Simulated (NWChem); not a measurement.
# CH2BrCl (bromochloromethane) at 5 levels

Aim: a comparison of 5 runs (HF/STO-3G, HF/3-21G, M06-2X/def2-SVPD, PBE0/def2-SVPD, CCSD(T)/def2-SVPD) of CH2BrCl (bromochloromethane). 

The results are computed with NWChem 7.3.0.

56 further runs of the same task are left out: 6 that didn't finish, 50 set aside as unsound or not needed.

## 1. The system as given

The species is CH2BrCl (5 atoms), meant as a singlet with charge 0. As SMILES, `ClCBr`. The C2–Br3 distance was set to 4.246 Å, away from the relaxed value. At this shape a bond of the SMILES string is far longer than usual.

Bond lengths: Cl1–C2 1.755 Å, C2–H4 1.085 Å, C2–H5 1.085 Å. Angles: Cl1–C2–H4 108.8°, Cl1–C2–H5 108.8°, H4–C2–H5 111.8°.

## 2. The energy at HF/STO-3G (run 1)

run.py

```python
from ase import Atoms
from ase.calculators.nwchem import NWChem

system = Atoms(['Cl', 'C', 'Br', 'H', 'H'], positions=[
    [-3.189551, 0.940259, -0.988966],
    [-1.573911, 0.830949, -1.666446],
    [1.312450, -0.602100, 1.097990],
    [-1.256271, 1.821259, -1.974706],
    [-1.590291, 0.136309, -2.499416],
])

calc = NWChem(
    label='ch2brcl',
    theory='scf',
    memory='2200 mb',
    basis='STO-3G',
    basispar='spherical bse',
    scf={'nopen': '0', 'rhf': None, 'thresh': '1e-08', 'maxiter': '80'},
    task='energy',
)
system.calc = calc

print(f"energy = {system.get_potential_energy():.6f} eV")
print("dipole (e A):", system.get_dipole_moment().round(4))
```

The run is started by

```sh
$ export ASE_NWCHEM_COMMAND="nwchem PREFIX.nwi > PREFIX.nwo"
$ python run.py
```

The log of the run:

```text
energy = -82654.671676 eV
dipole (e A): [-0.3498  0.2919 -0.7147]
```

The calculator wrote ch2brcl.nwi:

```
title "ch2brcl"

permanent_dir ch2brcl

scratch_dir ch2brcl

start ch2brcl

geometry units angstrom nocenter noautosym noautoz
  Cl -3.1895509999999998e+00 9.4025899999999996e-01 -9.8896600000000001e-01
  C  -1.5739110000000001e+00 8.3094900000000005e-01 -1.6664460000000001e+00
  Br 1.3124499999999999e+00 -6.0209999999999997e-01 1.0979900000000000e+00
  H  -1.2562709999999999e+00 1.8212590000000000e+00 -1.9747060000000001e+00
  H  -1.5902909999999999e+00 1.3630900000000001e-01 -2.4994160000000001e+00
end

memory 2200 mb

basis spherical bse noprint
   * library STO-3G
end

scf
  nopen 0
  rhf
  thresh 1e-08
  maxiter 80
end

task scf energy
```

ch2brcl.nwo:

```text
Northwest Computational Chemistry Package (NWChem) 7.3.0
             --------------------------------------------------------

           Job information
           ---------------

    nwchem branch   = 7.3.0
    use scalapack   = T
    input           = ch2brcl.nwi
    prefix          = ch2brcl.
    data base       = ch2brcl/ch2brcl.db
    status          = startup
    nproc           =        1

           Memory information
           ------------------

    heap     =     72089600 doubles =      550.0 Mbytes
    stack    =     72089597 doubles =      550.0 Mbytes
    global   =    144179200 doubles =     1100.0 Mbytes (distinct from heap & stack)
    total    =    288358397 doubles =     2200.0 Mbytes
    verify   = yes
    hardfail = no

[... 38 lines left out ...]
            Nuclear Dipole moment (a.u.)
[... 76 lines left out ...]
 1-e energy   =   -4521.418520
[... 7 lines left out ...]
         Quadratically convergent ROHF
[... 3 lines left out ...]
 Final Fock-matrix accuracy:          1.000E-10
[... 25 lines left out ...]
       Final RHF  results
[... 3 lines left out ...]
      One-electron energy =  -4522.699057601829
[... 1 line left out ...]
 Nuclear repulsion energy =    139.259451035753
[... 42 lines left out ...]
                       ROHF Final Molecular Orbital Analysis
[... 125 lines left out ...]
  Mulliken analysis of the total density
  --------------------------------------

    Atom       Charge   Shell Charges
 -----------   ------   -------------------------------------------------------
    1 Cl  17    17.06   2.00  2.00  5.99  1.95  5.12
    2 C    6     6.00   1.99  1.33  2.68
    3 Br  35    35.18   2.00  2.00  6.00  2.00  5.99  2.00  5.19 10.00
    4 H    1     0.88   0.88
    5 H    1     0.88   0.88

       Multipole analysis of the density wrt the origin
       ------------------------------------------------

     L   x y z        total         open         nuclear
     -   - - -        -----         ----         -------
     0   0 0 0     -0.000000      0.000000     60.000000

     1   1 0 0     -0.661117      0.000000    -38.884221
[... 8 lines of this table left out ...]
     2   0 0 2    -21.691279      0.000000    305.794104

 Task  times  cpu:        6.1s     wall:        6.1s
 Total times  cpu:        6.1s     wall:        6.1s
```

Run time: 7.5 s. Hardware: 1 thread of AMD EPYC 7B13 (Zen 3), shared host; peak memory 0.098 GiB.

## 3. The energy at HF/3-21G (run 2)

m1.xyz

```xyz
5
CH2BrCl
Cl    -3.189551     0.940259    -0.988966
C     -1.573911     0.830949    -1.666446
Br     1.312450    -0.602100     1.097990
H     -1.256271     1.821259    -1.974706
H     -1.590291     0.136309    -2.499416
```

m1.nw

```
start m1
title "CH2BrCl"
memory stack 880 mb heap 220 mb global 1100 mb
charge 0

geometry units angstroms noautosym nocenter noautoz
  load m1.xyz
end

basis "ao basis" spherical bse
  * library 3-21G
end

scf
  thresh 1e-08
  maxiter 80
end

task scf energy
```

The run is started by

```sh
$ nwchem m1.nw > m1.out
```

The log of the run:

```text
[...]
  functions       =    48
[...]
  wavefunction    = RHF
[...]
         Total SCF energy =  -3055.930205502618
      One-electron energy =  -4533.386582975890
      Two-electron energy =   1338.196926437518
 Nuclear repulsion energy =    139.259451035753
        Time for solution =      5.0s
[...]
```

Wall time 5.7 s (1 thread of AMD EPYC 7B13 (Zen 3), shared host); peak memory 0.099 GiB.

Runs 3 to 4 aren't shown in full; the table further down has their settings and results.

## 4. A single-point energy at CCSD(T)/def2-SVPD (run 5)

a.nw

```
start a
title "CH2BrCl"
memory stack 880 mb heap 220 mb global 1100 mb
geometry units angstrom noautosym nocenter noautoz
   Cl    -3.189551     0.940259    -0.988966
   C     -1.573911     0.830949    -1.666446
   Br     1.312450    -0.602100     1.097990
   H     -1.256271     1.821259    -1.974706
   H     -1.590291     0.136309    -2.499416
end
basis "ao basis" spherical bse
   * library def2-SVPD
end
scf
   singlet
   rhf
   thresh 1e-08
   maxiter 80
   print low
end
ccsd
   freeze core 15
   maxiter 60
end
task ccsd(t) energy
```

The run is started by

```sh
$ nwchem a.nw > a.out
```

The log of the run:

```text
[...]
  functions       =   104
[...]
  wavefunction    = RHF
[...]
         Total SCF energy =  -3070.263963691669
      One-electron energy =  -4547.140311143135
      Two-electron energy =   1337.616896415713
 Nuclear repulsion energy =    139.259451035753
        Time for solution =     57.2s
[...]
 Total MP2 energy:          -3070.833043207574519
[...]
             energy      energy      error      ampl     ampl      Block
                                                time     time      time
[...]
 Total CCSD energy:          -3070.872669268941991
[...]
 Total CCSD+T(CCSD) energy:          -3070.996525990746250
[...]
 Total CCSD(T) energy:               -3070.971890468485981
[...]
```

Run time: 8.9 min. Hardware: 1 thread of AMD EPYC 7B13 (Zen 3), shared host; peak memory 0.39 GiB.

## 5. The series

```csv
run,level,iteration cap,module,energy (Eh),dipole moment (D),HOMO energy (eV),LUMO energy (eV),wall time
1,HF/STO-3G,80,scf,-3037.503183,4.07,-5.03,-1.27,7.5 s
2,HF/3-21G,80,scf,-3055.930206,8.47,-7.76,-3.59,5.7 s
3,M06-2X/def2-SVPD,100,dft,-3073.016826,–,–,–,2 min
4,PBE0/def2-SVPD,100,dft,-3072.531897,6.80,-7.34,-6.14,2.5 min
5,CCSD(T)/def2-SVPD,80,ccsd(t),-3070.971890,–,–,–,8.9 min
```

## 6. What came out

```
                                           quantity           value
                                run 5: total energy  -3070.97189 Eh
run 5: correlation energy (15 core orbitals frozen)      -707.9 mEh
                              run 5: (T) correction      -99.22 mEh
```

What this shows: Over runs 1, 2, 4 the dipole moment (its size) runs from 4.07 D (HF/STO-3G) to 8.47 D (HF/3-21G). Over runs 1, 2, 4 the HOMO–LUMO gap runs from 1.19 eV (PBE0/def2-SVPD) to 4.17 eV (HF/3-21G). The two ends differ in method and basis. Totals of different functionals can't be ranked against each other. In run 1 the basis is minimal, so the values are rough. In all runs a closed-shell determinant meets a far-stretched bond; if it breaks into open shells, such a determinant describes it badly, and no broken-symmetry solution was shown. All runs together took 14 min, the longest 8.9 min.
